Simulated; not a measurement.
# TbO2, fluorite type: a single point and what it writes

Aim: for TbO2, fluorite type, a borrowed structure type, volume estimated, find gap or metal, charges, bonding, and the stress on the cell. The atoms and the cell stay fixed.

All numbers below are computed with an electronic-structure code (DFT, r2SCAN, no spin polarisation, plane waves, PAW).

## Step 1: The system as given

The structure is cubic, space group Fm-3m (No. 225). Conventional cell: a = 5.145 Å, b = 5.145 Å, c = 5.145 Å, α = 90.00°, β = 90.00°, γ = 90.00°. Around Tb (site symmetry m-3m) lie 8 O at 2.23 Å. O (site symmetry -43m) is surrounded by 4 Tb at 2.23 Å.

Structure file:

```xyz
3
Lattice="0.0000 2.5727 2.5727 2.5727 0.0000 2.5727 2.5727 2.5727 0.0000" Properties=species:S:1:pos:R:3 pbc="T T T"
Tb    0.0000    0.0000    0.0000
O     1.2864    1.2864    1.2864
O     3.8591    3.8591    3.8591
```

Its first density is an earlier solution for the same cell, read from a checkpoint. A search with spin found a lower state; this run holds spin off, which is a constraint.

## Step 2: The run

input.yaml reads:

```yaml
crystal:
  lattice:
    - [0.0, 2.57270634, 2.57270634]
    - [2.57270634, 0.0, 2.57270634]
    - [2.57270634, 2.57270634, 0.0]
  atoms:
    - { symbol: Tb, position: [0.0, 0.0, 0.0] }
    - { symbol: O, position: [0.25, 0.25, 0.25] }
    - { symbol: O, position: [0.75, 0.75, 0.75] }
  symmetry: { detect: false, time_reversal: true }
kpoints:
  mp_grid: { grid: [8, 8, 8], shift: [0, 0, 0] }
magnetization:
  spin_polarized: false
scf:
  occupations: { method: gaussian, width: 0.0618 }
  lower_state_search: "off"
  max_iter: 200
hamiltonian:
  pseudopotentials: { kind: paw }
  xc: r2scan
basis:
  ecutwfc: 500
  fft_grid_basis: typed
output:
  forces: true
  stress: true
  eigenvalues: true
  bader: true
  populations: true
  elf: true
  write_potential: true
  volumetric_format: npy
  dos:
    e_range: [-12, 8]
    de: 0.05
    projected: { site_lists: { O: [O], Tb: [Tb] } }
checkpoint:
  read: saved_state
```

The log of the run, shortened:

```text
Warning: RAYON_NUM_THREADS=1 ignored (pool sized by the plan → 1); use --threads N
Tb: projections on atomic orbitals take those of the free atom [Kr 4d10] 4f9 5s2 5p6 5d0 6s2, of charge +0.00 (hamiltonian.pseudopotentials.projection_atoms); the dataset's partial waves leave at most 4.5e-4 of an orbital's norm unspanned inside its sphere
band count auto-derived: 22, from the close of a first SCF at 20 (N_el = 31.0; filled up to band 16; 20 by the electrons, moments and atoms)
[...]
Pseudopotentials: kind: paw
Pseudopotential: Tb, paw, valence charge 19, recommended cutoff 500 eV (meta_gga), Tb.paw
Pseudopotential: O, paw, valence charge 6, recommended cutoff 500 eV (meta_gga), O.paw
Functional definition: r2SCAN
[...]
Crystal: 3 atoms, lattice volume = 34.057 Å³
Basis set: ecut = 500 eV, 893 PW (Γ), exchange–correlation on 108×108×108 points (64 copies of the dense FFT grid, shifted against one another)
Bands: 20, of which v1, the nominal top of the filled ones, is band 16 counted from 1 (15 counted from 0)
Symmetry: 1 space group operations
k-points: 260 of 512 (time reversal used)
[...]
SCF iter   1: F=-11091.732055 eV  HF=-11091.617192 eV  |F-HF|=1.15e-1  |Δ(HF+E_count)|=         —  Δρ=1.31e-2  dr2=4.04e-3  dr2_τ=1.15e-2  ethr=1.31e-5  ⟨swp⟩=1.4  Hψ=34821  notcnv=0
[...]
SCF 1, on 20 bands, converged in 11 iterations: F = -11091.736093 eV; the run's SCF on all bands comes behind
[...]
--- Band table (eV; the first three rows and the last of 260) ---
  k-point 0: bands = ["-30.8564", "-6.9803", "-6.9198", "-6.8407", "-5.9410", "-4.0000", "8.1074", "8.1452", "8.1775", "11.1603", "11.3811", "11.7565", "11.7911", "12.3347", "12.5441", "13.2788", "14.4381", "14.6114", "14.7277", "19.8511"]
[...]
Bands: 22, of which v1, the nominal top of the filled ones, is band 16 counted from 1 (15 counted from 0)
[...]
SCF iter   2: F=-11091.736093 eV  HF=-11091.736093 eV  |F-HF|=2.65e-8  |Δ(HF+E_count)|=   2.39e-8  Δρ=9.17e-6  dr2=2.12e-8  dr2_τ=3.28e-10  ethr=7.80e-12  ⟨swp⟩=11.1  Hψ=39100  notcnv=0
[...]
SCF converged after 13 iterations (11 of them on 20 bands)
Free energy (F): -11091.736093 eV
[...]
E sigma→0 (E₀):  -11091.732674 eV
Entropy (-TS):   -0.006837 eV (-2.279 meV/atom)
Fermi energy:    12.721040 eV
[...]
--- Forces (eV/Å), atoms counted from 1 ---
  atom   1  Tb    -0.00000017    -0.00000012    -0.00000088
  atom   2  O      0.00000477     0.21756714    -0.00001610
  atom   3  O     -0.00000481    -0.21756718     0.00001596
[...]
--- Stress (GPa, compression-positive) ---
       19.421206      -0.000602      -3.442417
       -0.000339      13.212996      -0.000136
       -3.441705      -0.000033      19.421679
  P = ⅓ Tr σ = 17.3520 GPa (173.520 kbar)
--- Band table (eV; the first three rows and the last of 260) ---
[...]
--- Löwdin populations: 3 sites ---
  site symbol       q [e]
     0     Tb     18.4302
     1      O      6.2466
     2      O      6.2466
  spilling = 0.002470 (of n_electrons = 31.000000)
--- Bader charges: 3 sites ---
  site symbol  charge [e]  shift [e]
     0     Tb      2.1885     0.0003
     1      O     -1.0942     0.0002
     2      O     -1.0942     0.0002
  estimated error of the sums over rays = 2.2e-4 e
```

It took 56 s on 1 thread of an x86-64 CPU, shared host; peak memory 0.62 GiB.

## Step 3: Forces on the atoms, stress on the cell

The largest forces, with each atom's nearest neighbour:

```tsv
atom	force (eV/Å)	nearest	distance (Å)	direction
O3	0.218	Tb1	2.23	(others are as near)
O2	0.218	Tb1	2.23	(others are as near)
```

Principal stresses (compression positive): 13.21, 15.98, 22.86 GPa; their mean, the pressure, is 17.35 GPa.

## Step 4: Density of states

States per cell by energy window, from dos.tsv and pdos.tsv (tetrahedra; eV from the Fermi level):

```tsv
from	to	total	O p	Tb d	Tb f
-5.0	-4.0	0.89	0.62	0.20	0.03
-4.0	-3.0	3.31	2.38	0.61	0.18
-3.0	-2.0	2.53	1.77	0.20	0.45
-2.0	-1.0	3.91	2.07	0.12	1.65
-1.0	0.0	8.23	2.10	0.12	5.91
0.0	1.0	1.11	0.52	0.01	0.54
1.0	2.0	4.65	0.43	0.03	4.13
2.0	3.0	1.35	0.30	0.01	1.02
3.0	4.0	0.00	0.00	0.00	0.00
4.0	5.0	0.00	0.00	0.00	0.00
```

## Step 5: How the electrons are shared

By element, from the tables in the log (a charge is positive for electrons lost):

```tsv
element	atoms	Bader charge (e)	Bader volume (Å³)	Löwdin charge (e)
Tb	1	+2.19	11.7	+0.57
O	2	-1.09	11.2	-0.25
```

The Löwdin projection spills 0.2 % of the electrons and depends on the orbitals chosen; where it disagrees with Bader's partition, neither is an observable.

## Step 6: Maps of the fields

Maps in the plane spanned by b and c at height 0.250 along a (axes of the input's cell), one cell: b runs left to right (11 points from zero), c bottom to top (11 points), 60° apart. Inside the augmentation spheres the fields are the smooth ones.

Valence density. Values in e/Å³, 11 rows by 11 columns:
```
1.97 0.86 0.26 0.18 0.22 0.23 0.19 0.21 0.64 1.73 2.24
1.81 1.05 0.32 0.11 0.09 0.09 0.09 0.10 0.24 0.81 1.69
0.95 0.76 0.33 0.11 0.06 0.06 0.06 0.06 0.09 0.25 0.65
0.38 0.40 0.26 0.12 0.06 0.05 0.05 0.05 0.06 0.10 0.22
0.38 0.52 0.43 0.23 0.10 0.06 0.05 0.05 0.06 0.09 0.19
0.65 1.38 1.52 0.81 0.29 0.11 0.06 0.05 0.06 0.09 0.23
0.79 2.84 5.00 3.58 1.11 0.30 0.10 0.07 0.06 0.09 0.22
0.58 2.57 6.70 7.25 3.61 0.82 0.23 0.12 0.12 0.12 0.18
0.34 1.08 4.07 6.64 5.03 1.54 0.43 0.25 0.33 0.35 0.26
0.43 0.44 1.08 2.53 2.82 1.38 0.53 0.39 0.70 1.09 0.82
1.20 0.46 0.34 0.57 0.79 0.64 0.38 0.38 0.96 1.84 1.96
```

ELF. Ten even steps from '0' (0.02) to '9' (0.82):
```
86014520588
87200000168
65200000015
11000000000
34420000001
89996100004
99899600004
89549920001
29958940230
12999941476
72289831688
```

Atoms within 0.2 Å of the plane, in fractions of b and c: O at (0.25, 0.25).

At the density minimum on each short contact:

```tsv
contact	length (Å)	minimum at (fraction)	density (e/Å³)	ELF
Tb1–O2	2.228	0.53	0.514	0.17
O2–O3	2.573	0.50	0.181	0.07
```

```
fraction  Tb1–O2  O2–O3
     0.2    8.89   2.91
     0.3    3.26  0.876
     0.4    1.09  0.303
     0.5   0.538  0.181
     0.6   0.652  0.303
     0.7    1.49  0.876
     0.8    3.88   2.91
```

(Smooth valence density in e/Å³ at fractions of each contact.)

## Step 7: Results

| quantity | value |
| --- | --- |
| above the lowest state of the earlier search | about 2400 meV/atom |
| largest force | 0.218 eV/Å on O |
| pressure | 17.4 GPa |
| character | metal |
| density of states, mean within 0.25 eV of the Fermi level | 5.2 per eV per cell |
| Bader charges | Tb +2.19, O -1.09 e |

In words: With spin held off this is not the lowest state, so what follows is not the ground state's. Bands cross the Fermi level: a metal; within 0.25 eV of the Fermi level the density of states averages 5.2 per eV per cell, mostly Tb f (62 %) and O p (35 %). Open 4f shells without U or exact exchange sit at the Fermi level and can make a metal of an insulator. For an open-shell oxide or halide, a metal at this level may be the functional's error. The pressure of 17.4 GPa says the cell is too small, and unequal principal stresses would change its shape. Tb loses most charge (+2.19 e on average) and O gains most (-1.09 e). O feels the largest force, 0.22 eV/Å, so the positions are not relaxed.

Caveats: an odd count of electrons without spin polarisation forces a partly filled band; the state breaks the symmetry of the cell; open f shell without moments.
